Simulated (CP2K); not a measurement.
# PBE/TZV2P-MOLOPT-PBE-GTH (core potential) run of CH5BClN (SMILES CNBCl)

What is the energy change on altering one bond length of CH5BClN at PBE/TZV2P-MOLOPT-PBE-GTH (core potential)? 

The calculation is run with CP2K 2026.2.

### Step 1. The structure to begin with

CH5BClN: 9 atoms, total charge 0, spin state singlet. As SMILES, `CNBCl`. The coordinates come from a PBE0-D4/def2-TZVP relaxation. This is one conformer, not always the lowest.

Bond lengths: C1–N2 1.445 Å, N2–B3 1.381 Å, B3–Cl4 1.771 Å, C1–H5 1.094 Å, C1–H6 1.094 Å, C1–H7 1.090 Å, N2–H8 1.009 Å, B3–H9 1.192 Å. Some angles: C1–N2–B3 126.0°, N2–B3–Cl4 119.6°, C1–N2–H8 115.0°, B3–N2–H8 119.0°, N2–C1–H5 111.4°, N2–C1–H6 111.4°, N2–C1–H7 109.2°, N2–B3–H9 121.5°, Cl4–B3–H9 118.9°, H5–C1–H6 108.3°.

### Step 2. A single-point energy at PBE/TZV2P-MOLOPT-PBE-GTH (core potential)

molecule.inp reads:

```
&GLOBAL
   PROJECT_NAME molecule
   RUN_TYPE ENERGY
   PRINT_LEVEL MEDIUM
&END GLOBAL

&FORCE_EVAL
   METHOD QS
   &DFT
      BASIS_SET_FILE_NAME BASIS_MOLOPT_UZH
      POTENTIAL_FILE_NAME POTENTIAL_UZH
      CHARGE 0
      MULTIPLICITY 1
      &QS
         METHOD GPW
         EPS_DEFAULT 1.0E-10
      &END QS
      &MGRID
         CUTOFF 400
         REL_CUTOFF 50
         NGRIDS 4
      &END MGRID
      &POISSON
         PERIODIC NONE
         POISSON_SOLVER MULTIPOLE
      &END POISSON
      &SCF
         SCF_GUESS ATOMIC
         EPS_SCF 1.0E-06
         MAX_SCF 100
         ADDED_MOS 10
         &DIAGONALIZATION
            ALGORITHM STANDARD
         &END DIAGONALIZATION
         &MIXING
            METHOD BROYDEN_MIXING
            ALPHA 0.4
            NBUFFER 8
         &END MIXING
      &END SCF
      &XC
         &XC_FUNCTIONAL PBE
         &END XC_FUNCTIONAL
      &END XC
      &PRINT
         &MOMENTS
            PERIODIC F
            REFERENCE COM
            MAX_MOMENT 1
         &END MOMENTS
         &MO ON
            ENERGIES T
            OCCUPATION_NUMBERS T
            NDIGITS 6
            &EACH
               QS_SCF 0
            &END EACH
            ADD_LAST NUMERIC
         &END MO
         &HIRSHFELD OFF
         &END HIRSHFELD
      &END PRINT
   &END DFT
   &SUBSYS
      &CELL
         ABC [angstrom] 9.8 9.7 10.9
         PERIODIC NONE
      &END CELL
      &COORD
         UNIT bohr
         C      0.9639493     0.9110370    -1.8394594
         N     -0.7708193    -0.4270781    -0.2110824
         B     -0.4934075    -0.7846143     2.3587561
         Cl    -2.8257075    -2.4840450     4.0530846
         H      1.7139816    -0.3220093    -3.3193039
         H      0.0527234     2.5301543    -2.7453941
         H      2.5448942     1.6060782    -0.7180959
         H     -2.3064107    -1.1442292    -1.0845138
         H      1.2880373     0.0268341     3.4736946
      &END COORD
      &TOPOLOGY
         &CENTER_COORDINATES
         &END CENTER_COORDINATES
      &END TOPOLOGY
      &KIND C
         BASIS_SET TZV2P-MOLOPT-PBE-GTH-q4
         POTENTIAL GTH-PBE-q4
      &END KIND
      &KIND N
         BASIS_SET TZV2P-MOLOPT-PBE-GTH-q5
         POTENTIAL GTH-PBE-q5
      &END KIND
      &KIND B
         BASIS_SET TZV2P-MOLOPT-PBE-GTH-q3
         POTENTIAL GTH-PBE-q3
      &END KIND
      &KIND Cl
         BASIS_SET TZV2P-MOLOPT-PBE-GTH-q7
         POTENTIAL GTH-PBE-q7
      &END KIND
      &KIND H
         BASIS_SET TZV2P-MOLOPT-PBE-GTH-q1
         POTENTIAL GTH-PBE-q1
      &END KIND
   &END SUBSYS
&END FORCE_EVAL
```

Launch:

```sh
OMP_NUM_THREADS=1 cp2k.psmp -i molecule.inp -o molecule.out
```

The program printed:

```text
CP2K| version string:                                       CP2K version 2026.2
[...]
 GLOBAL| Method name                                                        CP2K
[...]
 GLOBAL| Run type                                                         ENERGY
[...]
 DFT| Spin restricted Kohn-Sham (RKS) calculation                            RKS
 DFT| Multiplicity                                                             1
[...]
 DFT| Charge                                                                   0
[...]
 FUNCTIONAL| PBE:
 QS| Method:                                                                 GPW
[...]
 QS| Density cutoff [a.u.]:                                                200.0
[...]
 QS| Relative density cutoff [a.u.]:                                        25.0
[...]
                             - Atoms:                                          9
[...]
                             - Spherical basis functions:                    186
[...]
 Number of electrons:                                                         24
[...]
     1 NoMix/Diag. 0.40E+00    1.0     1.13778060       -36.0875436287 -3.61E+01
[...]
    21 Broy./Diag. 0.40E+00    1.3     0.00000080       -36.4864344486  2.47E-07
  *** SCF run converged in    21 steps ***
[...]
  Overlap energy of the core charge distribution:               0.00000423755361
  Self energy of the core charge distribution:                -84.96682273670559
  Core Hamiltonian energy:                                     23.89072652790533
  Hartree energy:                                              34.67830139527696
  Exchange-correlation energy:                                -10.08864387259580
  Total energy:                                               -36.48643444856550
[...]
                     Mulliken Population Analysis
 #  Atom  Element  Kind  Atomic population                           Net charge
       1     C        1          3.639348                              0.360652
       2     N        2          5.329520                             -0.329520
       3     B        3          2.398250                              0.601750
       4     Cl       4          7.383713                             -0.383713
       5     H        5          1.028151                             -0.028151
       6     H        5          1.027884                             -0.027884
       7     H        5          1.075491                             -0.075491
       8     H        5          1.073342                             -0.073342
       9     H        5          1.044302                             -0.044302
 # Total charge                             24.000000                  0.000000
[...]
  Dipole moment [Debye]
    X=  0.6678739E+00 Y=  0.9326051E+00 Z= -0.2675585E+01  Total=      2.9111104
 ENERGY| Total FORCE_EVAL ( QS ) energy [hartree]            -36.486434448565497
[...]
```

Wall time 29 s (1 thread of Intel Xeon 6975P-C (Granite Rapids), shared host); peak memory 1.5 GiB.

### Step 3. The distorted shape at the same level

molecule.xyz reads:

```xyz
9

C      0.488085     0.510473    -1.177338
N     -0.429915    -0.197627    -0.315638
B     -0.261100    -0.415200     1.248200
Cl    -1.495300    -1.314500     2.144800
H      0.884985    -0.142027    -1.960438
H      0.005885     1.367273    -1.656738
H      1.324685     0.878273    -0.583938
H     -1.242515    -0.577127    -0.777838
H      0.681600     0.014200     1.838200
```

mol.inp reads:

```
&GLOBAL
  PROJECT mol
  RUN_TYPE ENERGY
  PRINT_LEVEL MEDIUM
&END
&FORCE_EVAL
  METHOD QS
  &DFT
    BASIS_SET_FILE_NAME BASIS_MOLOPT_UZH
    POTENTIAL_FILE_NAME POTENTIAL_UZH
    CHARGE 0
    MULTIPLICITY 1
    &QS
      METHOD GPW
      EPS_DEFAULT 1.0E-10
    &END
    &MGRID
      CUTOFF 400
      REL_CUTOFF 50
      NGRIDS 4
    &END
    &POISSON
      PERIODIC NONE
      POISSON_SOLVER MULTIPOLE
    &END
    &SCF
      SCF_GUESS ATOMIC
      EPS_SCF 1.0E-06
      MAX_SCF 80
      ADDED_MOS 3
      &DIAGONALIZATION
        ALGORITHM STANDARD
      &END
      &MIXING
        METHOD BROYDEN_MIXING
        ALPHA 0.4
        NBUFFER 8
      &END
    &END
    &XC
      &XC_FUNCTIONAL PBE
      &END
    &END
    &PRINT
      &MOMENTS
        PERIODIC F
        REFERENCE COM
        MAX_MOMENT 1
      &END
      &MO ON
        ENERGIES T
        OCCUPATION_NUMBERS T
        NDIGITS 6
        &EACH
          QS_SCF 0
        &END
        ADD_LAST NUMERIC
      &END
      &HIRSHFELD OFF
      &END
    &END
  &END
  &SUBSYS
    ! box in angstrom
    &CELL
      ABC [angstrom] 9.8 9.7 11.1
      PERIODIC NONE
    &END
    &TOPOLOGY
      COORD_FILE_NAME molecule.xyz
      COORD_FILE_FORMAT XYZ
      &CENTER_COORDINATES
      &END
    &END
    &KIND C
      BASIS_SET TZV2P-MOLOPT-PBE-GTH-q4
      POTENTIAL GTH-PBE-q4
    &END
    &KIND N
      BASIS_SET TZV2P-MOLOPT-PBE-GTH-q5
      POTENTIAL GTH-PBE-q5
    &END
    &KIND B
      BASIS_SET TZV2P-MOLOPT-PBE-GTH-q3
      POTENTIAL GTH-PBE-q3
    &END
    &KIND Cl
      BASIS_SET TZV2P-MOLOPT-PBE-GTH-q7
      POTENTIAL GTH-PBE-q7
    &END
    &KIND H
      BASIS_SET TZV2P-MOLOPT-PBE-GTH-q1
      POTENTIAL GTH-PBE-q1
    &END
  &END
&END
```

Launch:

```sh
OMP_NUM_THREADS=1 cp2k.psmp -i mol.inp -o mol.out
```

The program printed (excerpt; [...] marks lines left out):

```text
CP2K| version string:                                       CP2K version 2026.2
[...]
 GLOBAL| Method name                                                        CP2K
[...]
 GLOBAL| Run type                                                         ENERGY
[...]
 DFT| Spin restricted Kohn-Sham (RKS) calculation                            RKS
 DFT| Multiplicity                                                             1
[...]
 DFT| Charge                                                                   0
[...]
 FUNCTIONAL| PBE:
 QS| Method:                                                                 GPW
[...]
 QS| Density cutoff [a.u.]:                                                200.0
[...]
 QS| Relative density cutoff [a.u.]:                                        25.0
[...]
                             - Atoms:                                          9
[...]
                             - Spherical basis functions:                    186
[...]
 Number of electrons:                                                         24
[...]
     1 NoMix/Diag. 0.40E+00    0.9     1.11467057       -36.0347758937 -3.60E+01
[...]
    20 Broy./Diag. 0.40E+00    1.4     0.00000058       -36.4659343076  6.77E-07
  *** SCF run converged in    20 steps ***
[...]
  Overlap energy of the core charge distribution:               0.00000278086132
  Self energy of the core charge distribution:                -84.96682273670559
  Core Hamiltonian energy:                                     23.60325980710142
  Hartree energy:                                              34.90224211299410
  Exchange-correlation energy:                                -10.00461627180957
  Total energy:                                               -36.46593430755833
[...]
                     Mulliken Population Analysis
 #  Atom  Element  Kind  Atomic population                           Net charge
       1     C        1          3.617175                              0.382825
       2     N        2          5.373064                             -0.373064
       3     B        3          2.448355                              0.551645
       4     Cl       4          7.332353                             -0.332353
[...]
  Dipole moment [Debye]
    X=  0.5126717E+00 Y=  0.7034196E+00 Z= -0.1993662E+01  Total=      2.1753892
 ENERGY| Total FORCE_EVAL ( QS ) energy [hartree]            -36.465934307558328
[...]
```

Run time: 28 s. Hardware: 1 thread of Intel Xeon 6975P-C (Granite Rapids), shared host; peak memory 1.5 GiB.

### Step 4. Results

At PBE/TZV2P-MOLOPT-PBE-GTH (core potential):

```
                                                         quantity         value
                                        first shape: total energy  -36.48643 Eh
                                       first shape: dipole moment        2.91 D
                                         first shape: HOMO energy      -6.46 eV
                                         first shape: LUMO energy      -0.71 eV
                                       first shape: HOMO–LUMO gap       5.75 eV
                                    distorted shape: total energy  -36.46593 Eh
                                   distorted shape: dipole moment        2.18 D
                                     distorted shape: HOMO energy      -5.93 eV
                                     distorted shape: LUMO energy      -1.42 eV
                                   distorted shape: HOMO–LUMO gap       4.50 eV
energy change with the N2–B3 bond stretched from 1.381 to 1.588 Å      0.558 eV
```

**Reading.** With the N2–B3 bond stretched from 1.381 to 1.588 Å the energy rises by 0.56 eV (53.8 kJ/mol). The first shape isn't relaxed at this level, so the change isn't measured from a minimum.
